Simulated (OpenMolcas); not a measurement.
**A workflow on C6H4F2 (1,4-difluorobenzene)**

Wanted: a single-point energy (HF/ANO-XS-MB), then a single-point energy (CASSCF(10,10)/ANO-XS-VDZP), then a single-point energy (CASPT2(10,10)/ANO-XS-VDZP) of C6H4F2 (1,4-difluorobenzene). 

Program for the calculation: OpenMolcas 26.06.

## (1) The system as given

C6H4F2 has 12 atoms, charge 0, and is taken as a singlet. As SMILES, `Fc1ccc(F)cc1`. The shape is that of a GFN2-xTB optimisation.

Bond lengths: F1–C2 1.347 Å, C2–C3 1.384 Å, C3–C4 1.383 Å, C4–C5 1.384 Å, C5–F6 1.348 Å, C5–C7 1.384 Å, C2–C8 1.384 Å, C7–C8 1.383 Å, C3–H9 1.078 Å, C4–H10 1.078 Å, C7–H11 1.078 Å, C8–H12 1.078 Å. Some angles: F1–C2–C3 118.9°, F1–C2–C8 118.9°, C3–C2–C8 122.2°, C2–C3–C4 118.9°, C3–C4–C5 118.9°, C4–C5–F6 118.9°, C4–C5–C7 122.2°, F6–C5–C7 118.9°, C5–C7–C8 118.9°, C2–C8–C7 118.9°.

## (2) The energy at HF/ANO-XS-MB (DKH2) (run 1)

The input, step1.input:

```
&GATEWAY
 COORD
 12
 bohr
 F      1.54861166    -2.85305181     3.95451648
 C      0.77849157    -1.43386749     1.98612105
 C      1.36844517     1.11452267     1.95957040
 C      0.57717905     2.57174718    -0.06032006
 C     -0.77813253     1.43371631    -1.98661238
 F     -1.55004785     2.85513051    -3.95353382
 C     -1.36810502    -1.11410693    -1.95985386
 C     -0.57617750    -2.57193615     0.06039565
 H      2.42956419     1.92570651     3.49869564
 H      0.99588567     4.56355631    -0.15544887
 H     -2.42850594    -1.92823874    -3.49716496
 H     -0.99718958    -4.56319726     0.15363473
 BASIS=ANO-XS-MB
 GROUP=NoSym

&SEWARD
 RELATIVISTIC=R02E00

&SCF
 PRORBITALS=0
```

Started as:

```sh
$ export MOLCAS_MEM=1860
$ pymolcas step1.input > step1.log
```

Output:

```text
--- Start Module: gateway ---
[...]
--- Stop Module: gateway /rc=_RC_ALL_IS_WELL_ ---
--- Start Module: seward ---
[...]
      Basis functions           44
--- Stop Module: seward /rc=_RC_ALL_IS_WELL_ ---
[...]
--- Start Module: scf ---
[...]
       Convergence after  10 Iterations
[...]
::    Total SCF energy                               -427.8747732879
[...]
      Total spin, S                                     0.0000000000
[...]
      Total electronic charge=   58.000000
      Total            charge=   -0.000000
[...]
      Dipole Moment (debye):
      Origin of the operator (angstrom)=   -0.0000    0.0002    0.0000
                   X=  1.0073E-03               Y= -2.0386E-03               Z=  4.9091E-04           Total=  2.3263E-03
      Quadrupole Moment (debye*angstrom):
[...]
--- Stop Module: scf /rc=_RC_ALL_IS_WELL_ ---
[...]
```

Run time: 2.1 s. Hardware: 1 thread of Arm Neoverse V2, shared host; peak memory 0.38 GiB.

## (3) The energy at CASSCF(10,10)/ANO-XS-VDZP (DKH2, RICD fitting) (run 2)

The input, step2.input:

```
* C6H4F2 CASSCF
&GATEWAY
COORD
12
bohr
F      1.54861166    -2.85305181     3.95451648
C      0.77849157    -1.43386749     1.98612105
C      1.36844517     1.11452267     1.95957040
C      0.57717905     2.57174718    -0.06032006
C     -0.77813253     1.43371631    -1.98661238
F     -1.55004785     2.85513051    -3.95353382
C     -1.36810502    -1.11410693    -1.95985386
C     -0.57617750    -2.57193615     0.06039565
H      2.42956419     1.92570651     3.49869564
H      0.99588567     4.56355631    -0.15544887
H     -2.42850594    -1.92823874    -3.49716496
H     -0.99718958    -4.56319726     0.15363473
BASIS=ANO-XS-MB
GROUP=NoSym
&SEWARD
RELATIVISTIC=R02E00
&RASSCF
FILEORB=$CurrDir/step1.ScfOrb
SPIN=1
NACTEL=10 0 0
INACTIVE=24
RAS2=10
ORBLISTING=Nothing
>>> COPY $Project.RunFile RUNFIL1
>>> COPY $Project.RasOrb INPORB
&GATEWAY
COORD
12
bohr
F      1.54861166    -2.85305181     3.95451648
C      0.77849157    -1.43386749     1.98612105
C      1.36844517     1.11452267     1.95957040
C      0.57717905     2.57174718    -0.06032006
C     -0.77813253     1.43371631    -1.98661238
F     -1.55004785     2.85513051    -3.95353382
C     -1.36810502    -1.11410693    -1.95985386
C     -0.57617750    -2.57193615     0.06039565
H      2.42956419     1.92570651     3.49869564
H      0.99588567     4.56355631    -0.15544887
H     -2.42850594    -1.92823874    -3.49716496
H     -0.99718958    -4.56319726     0.15363473
BASIS=ANO-XS-VDZP
GROUP=NoSym
RICD
&SEWARD
RELATIVISTIC=R02E00
>>> COPY $Project.RunFile RUNFIL2
&EXPBAS
&RASSCF
FILEORB=$Project.ExpOrb
SPIN=1
NACTEL=10 0 0
INACTIVE=24
RAS2=10
ORBLISTING=Nothing
ORBAPPEAR=Compact
```

Started as:

```sh
$ export MOLCAS_MEM=1860
$ pymolcas step2.input > step2.log
```

Output:

```text
[...]
      Basis functions           44
[...]
      Number of active orbitals                 10
[...]
      Spin quantum number                      0.0
[...]
      Active orbitals                           10
[...]
      Number of CSFs                         19404
[...]
      Number of root(s) required                 1
[...]
      Convergence after 42 iterations
[...]
      printout of CI-coefficients larger than  0.05 for root  1
      energy=    -427.991291
      conf/sym  1111111111     Coeff  Weight
             1  2222200000  -0.93099 0.86674
            29  2222002000   0.13807 0.01906
            43  222udud000  -0.11454 0.01312
            64  22u2d0u0d0   0.10100 0.01020
           102  2220220000   0.15278 0.02334
           123  22ud2u00d0  -0.10712 0.01147
[...]
      Natural orbitals and occupation numbers for root  1
      sym 1:   1.984671   1.983252   1.960064   1.894862   1.898325   0.106994   0.100221   0.017355   0.039334   0.014922
      ************************************************************************************************************************
      *                                                    Final results                                                     *
[...]
::    RASSCF root number  1 Total energy:   -427.99129107
[...]
      Basis functions          132
[...]
      Convergence after 12 iterations
[...]
      Natural orbitals and occupation numbers for root  1
      sym 1:   1.982688   1.981754   1.962464   1.911117   1.912120   0.092439   0.086382   0.018967   0.035394   0.016676
      ************************************************************************************************************************
      *                                                    Final results                                                     *
[...]
::    RASSCF root number  1 Total energy:   -428.78974465
[...]
```

Run time: 25 s. Hardware: 1 thread of Arm Neoverse V2, shared host; peak memory 0.38 GiB.

## (4) The energy at CASPT2(10,10)/ANO-XS-VDZP (DKH2, RICD fitting, ipea shift 0.25 Eh, pt2 variant SS) (run 3)

The input, step3.input:

```
>>> EXPORT MOLCAS_PRINT=2
&gateway
coord
12
bohr
F      1.54861166    -2.85305181     3.95451648
C      0.77849157    -1.43386749     1.98612105
C      1.36844517     1.11452267     1.95957040
C      0.57717905     2.57174718    -0.06032006
C     -0.77813253     1.43371631    -1.98661238
F     -1.55004785     2.85513051    -3.95353382
C     -1.36810502    -1.11410693    -1.95985386
C     -0.57617750    -2.57193615     0.06039565
H      2.42956419     1.92570651     3.49869564
H      0.99588567     4.56355631    -0.15544887
H     -2.42850594    -1.92823874    -3.49716496
H     -0.99718958    -4.56319726     0.15363473
basis=ANO-XS-VDZP
group=NoSym
ricd
&seward
relativistic=R02E00
&rasscf
fileorb=$CurrDir/step2.RasOrb
spin=1
nactel=10 0 0
inactive=24
ras2=10
orblisting=Nothing
orbappear=Compact
&caspt2
imaginary=0.2
```

Started as:

```sh
$ export MOLCAS_MEM=1860
$ pymolcas step3.input > step3.log
```

Output:

```text
[...]
      Basis functions          132
[...]
--- Start Module: rasscf ---
[...]
      Number of active orbitals                 10
[...]
      Spin quantum number                      0.0
[...]
      Active orbitals                           10
[...]
      Number of CSFs                         19404
[...]
      Number of root(s) required                 1
[...]
      Convergence after  9 iterations
[...]
      printout of CI-coefficients larger than  0.05 for root  1
      energy=    -428.789745
      conf/sym  1111111111     Coeff  Weight
             1  2222200000  -0.93825 0.88031
            29  2222002000   0.12464 0.01554
            43  222udud000  -0.09841 0.00968
            64  22u2d0u0d0   0.09722 0.00945
           102  2220220000   0.14135 0.01998
           123  22ud2u00d0  -0.09763 0.00953
[...]
      Natural orbitals and occupation numbers for root  1
      sym 1:   1.982687   1.981755   1.962462   1.911103   1.912116   0.092451   0.086388   0.018967   0.035396   0.016675
      ************************************************************************************************************************
      *                                                    Final results                                                     *
[...]
::    RASSCF root number  1 Total energy:   -428.78974465
[...]
      Total electronic charge=   58.000000
      Total            charge=   -0.000000
[...]
      Dipole Moment (debye):
      Origin of the operator (angstrom)=   -0.0000    0.0002    0.0000
                   X= -1.9842E-02               Y= -4.1977E-02               Z= -1.9570E-02           Total=  5.0386E-02
      Quadrupole Moment (debye*angstrom):
[...]
      E2 (Variational):          -0.9949173211
      Total energy:            -429.7846619762
[...]
      Reference weight:           0.77904
[...]
::    CASPT2 Root  1     Total energy:   -429.78466198
[...]
```

It took 30 s on 1 thread of Arm Neoverse V2, shared host; peak memory 0.16 GiB.

## (5) Summary of results

| quantity | value |
| --- | --- |
| run 1, HF/ANO-XS-MB: total energy | -427.87477 Eh |
| run 1, HF/ANO-XS-MB: dipole moment | 0.00 D |
| run 1, HF/ANO-XS-MB: HOMO energy | -12.59 eV |
| run 1, HF/ANO-XS-MB: LUMO energy | 0.26 eV |
| run 1, HF/ANO-XS-MB: HOMO–LUMO gap | 12.85 eV |
| run 2, CASSCF(10,10)/ANO-XS-VDZP: total energy | -428.78974 Eh |
| run 2, CASSCF(10,10)/ANO-XS-VDZP: dipole moment (CASSCF density) | 0.05 D |
| run 3, CASPT2(10,10)/ANO-XS-VDZP: total energy | -429.78466 Eh |
| run 3, CASPT2(10,10)/ANO-XS-VDZP: dipole moment (CASSCF density) | 0.05 D |

In words: Mulliken charges (run 1, HF/ANO-XS-MB) run from -0.38 on F1 to +0.32 on C2. The shape has a centre of inversion, so the dipole (run 2, CASSCF(10,10)/ANO-XS-VDZP) should vanish: the solution has broken the symmetry.
